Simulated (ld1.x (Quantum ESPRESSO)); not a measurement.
# Pseudopotential generation for francium: TM, PBE

Task: generate the file, and judge it by its errors in other configurations, its logarithmic derivatives, its ghosts and its cutoff.

Program: ld1.x (Quantum ESPRESSO) 7.5. Reference atom: PBE, scalar-relativistic, spherical and spin-unpolarised. All values are calculated.

## 1. Settings

Typed settings, in words:

* element: francium (Fr, Z = 87)
* type: norm-conserving Troullier–Martins (Kleinman–Bylander form)
* frozen core: [Rn]
* valence charge: 1
* reference configuration: 6d0 7s0 7p1
* partial waves: 7s (bound, empty): rc 3.90 bohr; 7p (bound): rc 3.45 bohr; 6d (bound, empty): rc 4.20 bohr
* local potential: the d channel
* core correction: not asked for

The outer shells as boxes (Hund's rule for the drawing; the calculation is spin-unpolarised):

```
[Rn] core
6d [  ][  ][  ][  ][  ]
7s [  ]
7p [↑ ][  ][  ]
```

The nodes and maxima of the atom's own shells, from an earlier all-electron run, set the scale for the radii.

All-electron outer shells of the reference configuration (PBE, scalar-relativistic, ld1.x):

| shell | level (eV) | outermost node (bohr) | outermost maximum (bohr) |
| --- | --- | --- | --- |
| 6s | -29.94 | 0.88 | 1.58 |
| 6p | -13.64 | 1.01 | 1.93 |
| 7s | -2.93 | 2.11 | 4.41 |
| 7p | -1.27 | 2.77 | 7.09 |
| 6d | -1.01 | 1.28 | 3.70 |

## 2. The generation run

Fr.in reads:

```
 &input
   title='Fr', zed=87., rel=1, dft='PBE', iswitch=3,
   config='[Rn] 6d0 7s0 7p1',
   nld=3, rlderiv=4.55, eminld=-2.0, emaxld=5.0, deld=0.02
 /
 &inputp
   pseudotype=2, tm=.true., lloc=2,
   nlcc=.false.,
   file_pseudopw='Fr.UPF', file_wfcaegen='ae.wfc', file_wfcncgen='nc.wfc', file_beta='beta', file_chi='chi'
 /
3
7S  1  0   0.00   0.00  3.90  3.90  0.0
7P  2  1   1.00   0.00  3.45  3.45  0.0
6D  3  2   0.00   0.00  4.20  4.20  0.0
 &test
   configts(1)='6d0 7s0 7p1'
 /
```

Started as:

```
$ ld1.x < Fr.in > Fr.out
```

What the program wrote to Fr.out (without the banner and most projector matrices):

```text
     Program LD1 v.7.5
     --------------------------- All-electron run ----------------------------

     Fr
     scalar relativistic calculation

     atomic number is 87.00
     dft =PBE   lsd =0 sic =0 latt =0  beta=0.20 tr2=1.0E-14
     Exchange-correlation= PBE
                           (   1   4   3   4   0   0   0)
     mesh =1287 r(mesh) = 100.39294 a.u. xmin = -7.00 dx = 0.01250
     1 Ry =  13.60569312 eV, c = 137.03599908

     n l     nl                  e(Ry)          e(Ha)          e(eV)
     1 0     1S 1( 2.00)     -7454.3652     -3727.1826   -101421.8055
     2 0     2S 1( 2.00)     -1363.7543      -681.8772    -18554.8229
     2 1     2P 1( 6.00)     -1152.2320      -576.1160    -15676.9148
     3 0     3S 1( 2.00)      -336.4800      -168.2400     -4578.0433
     3 1     3P 1( 6.00)      -276.8956      -138.4478     -3767.3570
     4 0     4S 1( 2.00)       -81.4927       -40.7464     -1108.7651
     4 1     4P 1( 6.00)       -62.0001       -31.0000      -843.5537
     3 2     3D 1(10.00)      -220.8812      -110.4406     -3005.2423
     5 0     5S 1( 2.00)       -16.4104        -8.2052      -223.2755
     5 1     5P 1( 6.00)       -10.6597        -5.3298      -145.0324
     4 2     4D 1(10.00)       -40.9286       -20.4643      -556.8626
     6 0     6S 1( 2.00)        -2.2005        -1.1002       -29.9390
     5 2     5D 1(10.00)        -4.3442        -2.1721       -59.1052
     4 3     4F 1(14.00)       -18.0561        -9.0281      -245.6661
     6 1     6P 1( 6.00)        -1.0025        -0.5013       -13.6403
     6 2     6D 1( 0.00)        -0.0744        -0.0372        -1.0129
     7 0     7S 1( 0.00)        -0.2156        -0.1078        -2.9339
     7 1     7P 1( 1.00)        -0.0935        -0.0468        -1.2726

     final scf error:  5.1E-15 reached in  28 iterations

     Etot =  -48517.090508 Ry,  -24258.545254 Ha, -660108.644679 eV

     Ekin =   55907.613091 Ry,   27953.806546 Ha,  760661.826955 eV
     Encl = -121910.077815 Ry,  -60955.038907 Ha,-1658671.107348 eV
     Eh   =   18341.048198 Ry,    9170.524099 Ha,  249542.673331 eV
     Exc  =    -855.673982 Ry,    -427.836991 Ha,  -11642.037617 eV

     normalization and overlap integrals

     s(1S/1S) =  1.000000  <r> =   0.0148  <r2> =    0.0003  r(max) =   0.0090
     s(2S/2S) =  1.000000  <r> =   0.0622  <r2> =    0.0046  r(max) =   0.0528
     s(2P/2P) =  1.000000  <r> =   0.0572  <r2> =    0.0040  r(max) =   0.0443
     s(3S/3S) =  1.000000  <r> =   0.1604  <r2> =    0.0295  r(max) =   0.1491
     s(3P/3P) =  1.000000  <r> =   0.1635  <r2> =    0.0310  r(max) =   0.1491
     s(4S/4S) =  1.000000  <r> =   0.3501  <r2> =    0.1382  r(max) =   0.3317
     s(4P/4P) =  1.000000  <r> =   0.3751  <r2> =    0.1597  r(max) =   0.3531
     s(3D/3D) =  1.000000  <r> =   0.1484  <r2> =    0.0258  r(max) =   0.1220
     s(5S/5S) =  1.000000  <r> =   0.7497  <r2> =    0.6283  r(max) =   0.7023
     s(5P/5P) =  1.000000  <r> =   0.8475  <r2> =    0.8069  r(max) =   0.7859
     s(4D/4D) =  1.000000  <r> =   0.3914  <r2> =    0.1764  r(max) =   0.3576
     s(6S/6S) =  1.000000  <r> =   1.7609  <r2> =    3.4761  r(max) =   1.5826
     s(5D/5D) =  1.000000  <r> =   1.0341  <r2> =    1.2213  r(max) =   0.9018
     s(4F/4F) =  1.000000  <r> =   0.3972  <r2> =    0.1863  r(max) =   0.3156
     s(6P/6P) =  1.000000  <r> =   2.2434  <r2> =    5.7031  r(max) =   1.9330
     s(6D/6D) =  1.000000  <r> =   5.9656  <r2> =   44.2711  r(max) =   3.7028
     s(7S/7S) =  1.000000  <r> =   5.3904  <r2> =   33.2029  r(max) =   4.4110
     s(7P/7P) =  1.000000  <r> =   8.0195  <r2> =   72.3078  r(max) =   7.0929

     ------------------------ End of All-electron run ------------------------

     --------------------- Generating NC pseudopotential ---------------------

      Generating local pot.: lloc=2, matching radius rcloc =   4.2000

      Wfc   7S  rcut= 3.893  Using Troullier-Martins method

      Wfc   7P  rcut= 3.435  Using Troullier-Martins method

     ------------------- End of pseudopotential generation -------------------

     [... the all-electron block is printed once more ...]


     Computing logarithmic derivative in   4.55107
     Computing logarithmic derivative in   4.55107
     Computing the partial wave expansion
     R is outside the sphere for l=    0 j= 0.00
     R is outside the sphere for l=    1 j= 0.00
       no projector for channel:   2

     ---------------------- Testing the pseudopotential ----------------------

     Fr
     scalar relativistic calculation

     atomic number is 87.00   valence charge is  1.00
     dft =PBE   lsd =0 sic =0 latt =0  beta=0.20 tr2=1.0E-14
     mesh =1287 r(mesh) = 100.39294 xmin = -7.00 dx = 0.01250

     n l     nl             e AE (Ry)        e PS (Ry)    De AE-PS (Ry)
     3 2     6D   1( 0.00)       -0.07445       -0.07448        0.00003
     1 0     7S   1( 0.00)       -0.21564       -0.21564        0.00000
     2 1     7P   1( 1.00)       -0.09354       -0.09354       -0.00000

     eps = 1.7E-15  iter =  6

     Etot =  -48517.090508 Ry,  -24258.545254 Ha, -660108.644679 eV
     Etotps =    -0.171602 Ry,      -0.085801 Ha,      -2.334759 eV

     Ekin =       0.293953 Ry,       0.146977 Ha,       3.999438 eV
     Encl =      -0.328015 Ry,      -0.164007 Ha,      -4.462871 eV
     Ehrt =       0.112813 Ry,       0.056406 Ha,       1.534892 eV
     Ecxc =      -0.117752 Ry,      -0.058876 Ha,      -1.602092 eV
     Epseu=      -0.132601 Ry,      -0.066300 Ha,      -1.804126 eV

     ---------------------- End of pseudopotential test ----------------------
```

It took 2.6 s on 1 thread of Neoverse-V1, shared host. (Generation and the later configuration tests together.)

All-electron and pseudo partial waves u(r) = r·R(r), from the program's wave files:

| r (bohr) | 7s AE | 7s PS |
| --- | --- | --- |
| 0.210 | -0.0516 | 0.0094 |
| 0.420 | 0.0321 | 0.0192 |
| 0.630 | 0.1365 | 0.0299 |
| 0.840 | 0.0153 | 0.0418 |
| 1.050 | -0.1338 | 0.0554 |
| 1.260 | -0.2147 | 0.0714 |
| 1.470 | -0.2208 | 0.0902 |
| 1.680 | -0.1732 | 0.1125 |
| 1.890 | -0.0952 | 0.1387 |
| 2.100 | -0.0045 | 0.1693 |
| 2.310 | 0.0871 | 0.2044 |
| 2.520 | 0.1723 | 0.2433 |
| 2.730 | 0.2474 | 0.2850 |
| 2.940 | 0.3109 | 0.3275 |
| 3.150 | 0.3626 | 0.3682 |
| 3.360 | 0.4032 | 0.4044 |
| 3.570 | 0.4338 | 0.4340 |
| 3.780 | 0.4557 | 0.4557 |
| 3.990 | 0.4700 | 0.4700 |
| 4.200 | 0.4776 | 0.4776 |
| 4.410 | 0.4797 | 0.4797 |
| 4.620 | 0.4772 | 0.4772 |
| 4.830 | 0.4710 | 0.4710 |
| 5.040 | 0.4622 | 0.4622 |
| 5.250 | 0.4522 | 0.4522 |
| 5.460 | 0.4413 | 0.4413 |

## 3. Configuration tests

Fr.test.in reads:

```
 &input
   title='Fr', zed=87., rel=1, dft='PBE', iswitch=2,
   config='[Rn] 6d0 7s0 7p1'
 /
 &test
   file_pseudo='Fr.UPF', nconf=5,
   configts(1)='6d0 7s0 7p1',
   configts(2)='6d0 7s1 7p0',
   configts(3)='6d0 7s0.5 7p0',
   configts(4)='6d1 7s0 7p0',
   configts(5)='6d0.5 7s0.5 7p0'
 /
```

Started as:

```
$ ld1.x < Fr.test.in > Fr.test.out
```

Fr.test.out, the pseudopotential blocks, each with the warnings that came before it:

```text
     ---------------------- Testing the pseudopotential ----------------------

     Fr
     scalar relativistic calculation

     atomic number is 87.00   valence charge is  1.00
     dft =PBE   lsd =0 sic =0 latt =0  beta=0.20 tr2=1.0E-14
     mesh =1287 r(mesh) = 100.39294 xmin = -7.00 dx = 0.01250

     n l     nl             e AE (Ry)        e PS (Ry)    De AE-PS (Ry)
     3 2     6D   1( 0.00)       -0.07445       -0.07448        0.00003
     1 0     7S   1( 0.00)       -0.21564       -0.21564        0.00000
     2 1     7P   1( 1.00)       -0.09354       -0.09354       -0.00000

     eps = 3.1E-15  iter =  4

     Etot =  -48517.090508 Ry,  -24258.545254 Ha, -660108.644679 eV
     Etotps =    -0.171602 Ry,      -0.085801 Ha,      -2.334759 eV

     Ekin =       0.293953 Ry,       0.146977 Ha,       3.999438 eV
     Encl =      -0.328015 Ry,      -0.164007 Ha,      -4.462871 eV
     Ehrt =       0.112813 Ry,       0.056406 Ha,       1.534892 eV
     Ecxc =      -0.117752 Ry,      -0.058876 Ha,      -1.602092 eV
     Epseu=      -0.132601 Ry,      -0.066300 Ha,      -1.804126 eV

     ---------------------- End of pseudopotential test ----------------------

     BEWARE! Errors in PS-KS equations
     Warning: n=1, l=0 expected 0 nodes, found 1
     Warning: n=2, l=1 expected 0 nodes, found 2
     ---------------------- Testing the pseudopotential ----------------------

     Fr
     [...]
     n l     nl             e AE (Ry)        e PS (Ry)    De AE-PS (Ry)
     3 2     6D   1( 0.00)       -0.01618       -0.00485       -0.01133  !
     1 0     7S   1( 1.00)       -0.15944       -0.15944        0.00000
     2 1     7P   1( 0.00)       -0.04450       -0.04450        0.00000

     eps = 2.0E-31  iter =  3

     Etot =  -48517.208602 Ry,  -24258.604301 Ha, -660110.251427 eV
     Etotps =    -0.159442 Ry,      -0.079721 Ha,      -2.169319 eV
     dEtot_ae =      -0.118094 Ry
     dEtot_ps =       0.012160 Ry,   Delta E=      -0.130253 Ry

     [...]
     ---------------------- End of pseudopotential test ----------------------

     ---------------------- Testing the pseudopotential ----------------------

     Fr
     [...]
     n l     nl             e AE (Ry)        e PS (Ry)    De AE-PS (Ry)
     3 2     6D   1( 0.00)       -0.14647       -0.19041        0.04394  !
     1 0     7S   1( 0.50)       -0.29443       -0.32316        0.02873  !
     2 1     7P   1( 0.00)       -0.14746       -0.14746        0.00000

     eps = 3.2E-15  iter = 67

     Etot =  -48517.095869 Ry,  -24258.547934 Ha, -660108.717608 eV
     Etotps =    -0.188185 Ry,      -0.094092 Ha,      -2.560386 eV
     dEtot_ae =      -0.005360 Ry
     dEtot_ps =      -0.016583 Ry,   Delta E=       0.011223 Ry

     [...]
     ---------------------- End of pseudopotential test ----------------------

     ---------------------- Testing the pseudopotential ----------------------

     Fr
     [...]
     n l     nl             e AE (Ry)        e PS (Ry)    De AE-PS (Ry)
     3 2     6D   1( 1.00)       -0.04481       -0.04607        0.00126
     1 0     7S   1( 0.00)       -0.18510       -0.18510        0.00000
     2 1     7P   1( 0.00)       -0.07113       -0.07113        0.00000

     eps = 8.8E-15  iter = 23

     Etot =  -48517.067018 Ry,  -24258.533509 Ha, -660108.325081 eV
     Etotps =    -0.186416 Ry,      -0.093208 Ha,      -2.536320 eV
     dEtot_ae =       0.023490 Ry
     dEtot_ps =      -0.014815 Ry,   Delta E=       0.038304 Ry

     [...]
     ---------------------- End of pseudopotential test ----------------------

     Warning: convergence not achieved
     ---------------------- Testing the pseudopotential ----------------------

     Fr
     [...]
     n l     nl             e AE (Ry)        e PS (Ry)    De AE-PS (Ry)
     3 2     6D   1( 0.50)       -0.03218       -0.00000       -0.03218  !
     1 0     7S   1( 0.50)       -0.17401       -0.22621        0.05220  !
     2 1     7P   1( 0.00)       -0.05901       -0.05901        0.00000

     eps = 1.9E-03  iter =201

     Etot =  -48517.137554 Ry,  -24258.568777 Ha, -660109.284763 eV
     Etotps =    -0.122540 Ry,      -0.061270 Ha,      -1.667242 eV
     dEtot_ae =      -0.047045 Ry
     dEtot_ps =       0.049062 Ry,   Delta E=      -0.096107 Ry

     [...]
     ---------------------- End of pseudopotential test ----------------------
```

2 tests gave no usable energy difference (6d0 7s1 7p0; 6d0.5 7s0.5 7p0).

The tests as a table, with energies relative to 6d0 7s0 7p1.

| valence configuration | charge | ΔE all-electron (eV) | error AE − PS (meV) |
| --- | --- | --- | --- |
| 6d0 7s0.5 7p0 | +0.5 | -0.073 | +153 |
| 6d1 7s0 7p0 | 0 | 0.320 | +521 |

## 4. Logarithmic derivatives

Taken from the files of the generation run. The phase is arctan(r·u′/u) with u = r·R, unwrapped, with energies in Ry. A pole is an energy at which the radial function vanishes at the test radius. The pseudo phase is shifted by a multiple of π to meet the all-electron one at the reference energy. Levels narrower than the energy grid can be missing from the poles. The last column is the largest difference on the grid between −1 and +1 Ry.

```tsv
channel	radius (bohr)	reference (Ry)	poles AE	poles PS	window around the reference with phases within 0.05 rad (Ry)	largest difference near zero (rad)
s	4.55	-0.22	0.58, 3.76	-0.29, 0.61, 2.89	-0.3 to 1.4	3.131
p	4.55	-0.09	-0.96, 1.36, 4.80	0.08, 2.02	-0.7 to 0.0	2.947
d	4.55	-0.07	0.33, 2.70	0.33, 2.55	below 1.1	0.016
```

Phases (rad) along the scan:

| E (Ry) | s AE | s PS | d AE | d PS |
| --- | --- | --- | --- | --- |
| -2.00 | 1.403 | 4.535 | 1.411 | 1.411 |
| -1.52 | 1.363 | 4.499 | 1.385 | 1.385 |
| -1.04 | 1.292 | 4.427 | 1.339 | 1.339 |
| -0.56 | 1.065 | 4.188 | 1.224 | 1.224 |
| -0.08 | -0.903 | -0.888 | -0.219 | -0.219 |
| 0.40 | -1.509 | -1.498 | -1.615 | -1.617 |
| 0.88 | -1.647 | -1.642 | -1.867 | -1.883 |
| 1.36 | -1.785 | -1.811 | -3.386 | -3.648 |
| 1.84 | -2.341 | -3.576 | -4.503 | -4.538 |
| 2.32 | -4.330 | -4.575 | -4.654 | -4.675 |
| 2.80 | -4.584 | -4.698 | -4.726 | -4.749 |
| 3.28 | -4.665 | -4.775 | -4.788 | -4.831 |
| 3.76 | -4.713 | -4.894 | -4.887 | -5.056 |
| 4.24 | -4.753 | -5.890 | -5.333 | -7.271 |
| 4.72 | -4.801 | -7.631 | -7.487 | -7.709 |

## 5. Cutoff and ghost test in a Bessel basis

This step uses the generator's waves and projectors in a separate script. Basis: spherical Bessel functions vanishing at 20 bohr, q² up to the cutoff; potential fixed at the reference.

All-electron valence levels (Ry): 7s -0.2156, 7p -0.0935, 6d -0.0745. The lowest levels of each channel (Ry) by cutoff; the last column sums, over occupied levels, occupation times the distance from the level at 400 Ry. A positive value at high cutoff is not a bound level.

| cutoff (Ry) | s #1 | s #2 | p #1 | p #2 | d #1 | f #1 | Σ f·Δε (mRy) |
| --- | --- | --- | --- | --- | --- | --- | --- |
| 8 | -0.2877 | -0.2156 | -0.8876 | -0.0812 | -0.0742 | 0.0417 | 12.0 |
| 10 | -0.2883 | -0.2156 | -0.9196 | -0.0813 | -0.0743 | 0.0417 | 11.9 |
| 12 | -0.2888 | -0.2156 | -0.9658 | -0.0815 | -0.0743 | 0.0417 | 11.7 |
| 18 | -0.2889 | -0.2156 | -1.2780 | -0.0830 | -0.0743 | 0.0417 | 10.1 |
| 21 | -0.2889 | -0.2156 | -1.5460 | -0.0844 | -0.0743 | 0.0417 | 8.8 |
| 25 | -0.2889 | -0.2156 | -1.9524 | -0.0875 | -0.0743 | 0.0417 | 5.7 |
| 30 | -0.2889 | -0.2156 | -2.1768 | -0.0903 | -0.0743 | 0.0417 | 2.9 |
| 40 | -0.2889 | -0.2156 | -2.3149 | -0.0926 | -0.0743 | 0.0417 | 0.5 |
| 45 | -0.2889 | -0.2156 | -2.3372 | -0.0931 | -0.0743 | 0.0417 | 0.1 |
| 50 | -0.2889 | -0.2156 | -2.3392 | -0.0931 | -0.0743 | 0.0417 | 0.1 |
| 400 | -0.2889 | -0.2156 | -2.3424 | -0.0932 | -0.0743 | 0.0417 | 0.0 |

The sum stays within 10 mRy from 21 Ry and within 1 mRy from 40 Ry. The sum leaves out empty levels, which can need more. Ghost test: ghost states, bound below the all-electron valence or empty levels of the same l: p at -31.9 eV, s at -3.9 eV.

## 6. Summary of results

| quantity | value |
| --- | --- |
| cutoffs for 10 and 1 mRy, occupied levels | 21 Ry and 40 Ry |
| bound ghosts | p at -31.87 eV, s at -3.93 eV |
| largest test error (AE − PS) | +521 meV, for 6d1 7s0 7p0 (2 tests unsolved) |
| largest phase difference near zero energy, channels read | 3.131 rad |

It has a bound ghost (p, s), a state that the atom doesn't have, and that rules the file out. By total energies transferability is poor: the largest error is 521 meV on 0.3 eV, for 6d1 7s0 7p0. Of the tests 2 gave no usable energy difference, which is a warning in itself. By its cutoff, 21 Ry for the looser tolerance, it is soft on the atom at that tolerance. Near zero energy the largest phase difference among the channels read is 3.13 rad, in the s channel. A step near π is an extra or missing state, not a misfit of shape. The pseudo curves have poles with no partner nearby in the atom's: s at -0.29 Ry, p at 0.08 Ry. At positive energy that is a spurious or a displaced resonance. All of this concerns the isolated atom, not yet a solid.
